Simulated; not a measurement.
# CH3BFNO (SMILES NC1(F)BO1): B2PLYP/6-31G(d) (spherical functions)

Aim: the vertical ionisation energy of CH3BFNO at B2PLYP/6-31G* (spherical functions), from 2 runs. 

The results are computed with an electronic-structure code.

151 further runs of the same task are left out: 151 set aside as unsound or not needed.

### 1 The molecule

CH3BFNO: 8 atoms, total charge 0, spin state singlet. SMILES: `NC1(F)BO1`. The coordinates come from a PBE0-D4/def2-TZVP relaxation. This is one conformer, not always the lowest.

Bond lengths: N1–C2 1.387 Å, C2–F3 1.372 Å, C2–B4 1.510 Å, C2–O5 1.462 Å, B4–O5 1.335 Å, N1–H6 1.009 Å, N1–H7 1.013 Å, B4–H8 1.182 Å. Some angles: N1–C2–F3 113.8°, N1–C2–B4 127.1°, N1–C2–O5 115.3°, F3–C2–B4 118.6°, F3–C2–O5 108.3°, B4–C2–O5 53.3°, C2–B4–O5 61.5°, C2–O5–B4 65.2°, C2–N1–H6 112.2°, C2–N1–H7 112.6°.

### 2 A single-point energy at B2PLYP/6-31G(d) (spherical functions)

job.yaml reads:

```yaml
crystal:
  periodic: [false, false, false]
  atoms:
    - {symbol: N, position_ang: [-0.431000, 1.148400, 0.184600]}
    - {symbol: C, position_ang: [0.054100, -0.061200, -0.289600]}
    - {symbol: F, position_ang: [0.122100, -0.132700, -1.658300]}
    - {symbol: B, position_ang: [0.337600, -1.307200, 0.515100]}
    - {symbol: O, position_ang: [1.346900, -0.473000, 0.255300]}
    - {symbol: H, position_ang: [-1.439500, 1.170100, 0.211400]}
    - {symbol: H, position_ang: [-0.075300, 1.941600, -0.336200]}
    - {symbol: H, position_ang: [0.177200, -2.343100, 1.061900]}
basis:
  gaussian: {orbitals: 6-31G_st_-spherical.json}
accuracy: high
output: {orbitals: {seedname: orbitals}}
correlation: {frozen_orbitals: {B: 1, C: 1, F: 1, H: 0, "N": 1, O: 1}}
hamiltonian: {xc: {name: B2PLYP}}
```

The basis set 6-31G* is read from a file made from the Basis Set Exchange's data (not shown).

Run with:

```console
$ dft run job.yaml --threads 1 --pin off --max-ram 3480MiB --events-out events.jsonl --progress --plain --runs-dir runs
```

The program printed:

```text
Warning: RAYON_NUM_THREADS=1 ignored (pool sized by the plan → 1); use --threads N
Functional definition: B2PLYP
  name "B2PLYP"
  parameter a = 0.53
  parameter c = 0.27
  exchange = (1 - a)*b88_x + a*exact_x
  correlation = (1 - c)*lyp_c + c*(mp2_os + mp2_ss)
1806 factors; integrals over basis functions are off by at most 3.0e-9 eV
mean field evaluation 1: about -7997.3333 eV, gradient 4.7e1 eV
mean field evaluation 2: about -7997.3883 eV, gradient 4.7e1 eV
mean field evaluation 4: about -8001.3202 eV, gradient 7.6e0 eV
mean field evaluation 8: about -8001.4286 eV, gradient 3.6e-1 eV
mean field evaluation 16: about -8001.4290 eV, gradient 1.9e-4 eV
mean field -8001.42897665 eV, -294.0470913284 hartree, gradient 1.3e-8 eV, S^2 0.000000; 0 other end points of the search recorded, 0 dependent functions left out
5 core orbitals not correlated: weight in the atoms' cores, before any rotation towards them, 1.000 or more for the frozen orbitals, at most 0.000 for the correlated occupied ones
reference -8001.42899668 eV, -294.0470920645 hartree; 14, 14 occupied and 57, 57 virtual orbitals, 1806 factors
second order -23.56775836 eV of doubles, -0.00000000 eV of singles
Total energy: -8007.79229143 eV, -294.2809388337 hartree
```

Run time: 9.6 s. Hardware: 1 thread of Arm Neoverse V2, shared host; peak memory 0.23 GiB.

### 3 The doublet cation at the same level

in.yaml reads:

```yaml
basis:
  gaussian:
    orbitals: 6-31G_st_-spherical.json
crystal:
  periodic: [false, false, false]
  atoms:
    - {symbol: N, position_ang: [-0.431000, 1.148400, 0.184600]}
    - {symbol: C, position_ang: [0.054100, -0.061200, -0.289600]}
    - {symbol: F, position_ang: [0.122100, -0.132700, -1.658300]}
    - {symbol: B, position_ang: [0.337600, -1.307200, 0.515100]}
    - {symbol: O, position_ang: [1.346900, -0.473000, 0.255300]}
    - {symbol: H, position_ang: [-1.439500, 1.170100, 0.211400]}
    - {symbol: H, position_ang: [-0.075300, 1.941600, -0.336200]}
    - {symbol: H, position_ang: [0.177200, -2.343100, 1.061900]}
total_charge: 1
magnetization:
  spin_polarized: true
  initial_magnetization: 1
hamiltonian:
  xc: {name: B2PLYP}
correlation:
  frozen_orbitals: {B: 1, C: 1, F: 1, H: 0, "N": 1, O: 1}
accuracy: high
output: {orbitals: {seedname: orbitals}}
```

The basis set 6-31G* is read from a file made from the Basis Set Exchange's data (not shown).

Run with:

```console
$ dft run in.yaml --threads 1 --pin off --max-ram 3480MiB --events-out events.jsonl --progress --plain --runs-dir runs
```

The program printed, shortened:

```text
Warning: RAYON_NUM_THREADS=1 ignored (pool sized by the plan → 1); use --threads N
[... 2 set-up lines as earlier in the session ...]
[...]
1806 factors; integrals over basis functions are off by at most 3.0e-9 eV
[...]
mean field -7991.13820763 eV, -293.6689125424 hartree, gradient 3.4e-8 eV, S^2 0.760736; 3 other end points of the search recorded, 0 dependent functions left out
5 core orbitals not correlated: weight in the atoms' cores, before any rotation towards them, 1.000 or more for the frozen orbitals, at most 0.000 for the correlated occupied ones
reference -7991.13822599 eV, -293.6689132170 hartree; 14, 13 occupied and 57, 58 virtual orbitals, 1806 factors
second order -22.98853557 eV of doubles, -0.00000000 eV of singles
Total energy: -7997.34513059 eV, -293.8970127540 hartree
```

It took 27 s on 1 thread of Arm Neoverse V2, shared host; peak memory 0.33 GiB.

### 4 Summary of results

Level: B2PLYP/6-31G* (spherical functions), 5 core orbitals frozen.

| quantity | value |
| --- | --- |
| singlet CH3BFNO: total energy | -294.28094 Eh |
| singlet CH3BFNO: HOMO energy (SCF part's orbitals) | -9.18 eV |
| singlet CH3BFNO: LUMO energy (SCF part's orbitals) | 1.25 eV |
| singlet CH3BFNO: HOMO–LUMO gap (SCF part's orbitals) | 10.44 eV |
| doublet cation: total energy | -293.89701 Eh |
| doublet cation: HOMO energy (SCF part's orbitals) (highest over α and β) | -15.78 eV |
| doublet cation: LUMO energy (SCF part's orbitals) (lowest over α and β) | -11.28 eV |
| doublet cation: ⟨S²⟩ | 0.761 |
| vertical ionisation energy (to the doublet cation) | 10.447 eV |

In words: Removing an electron at fixed nuclei costs 10.45 eV (241 kcal/mol). The negative HOMO energy of the first species, 9.18 eV, lies 1.26 eV below that difference.
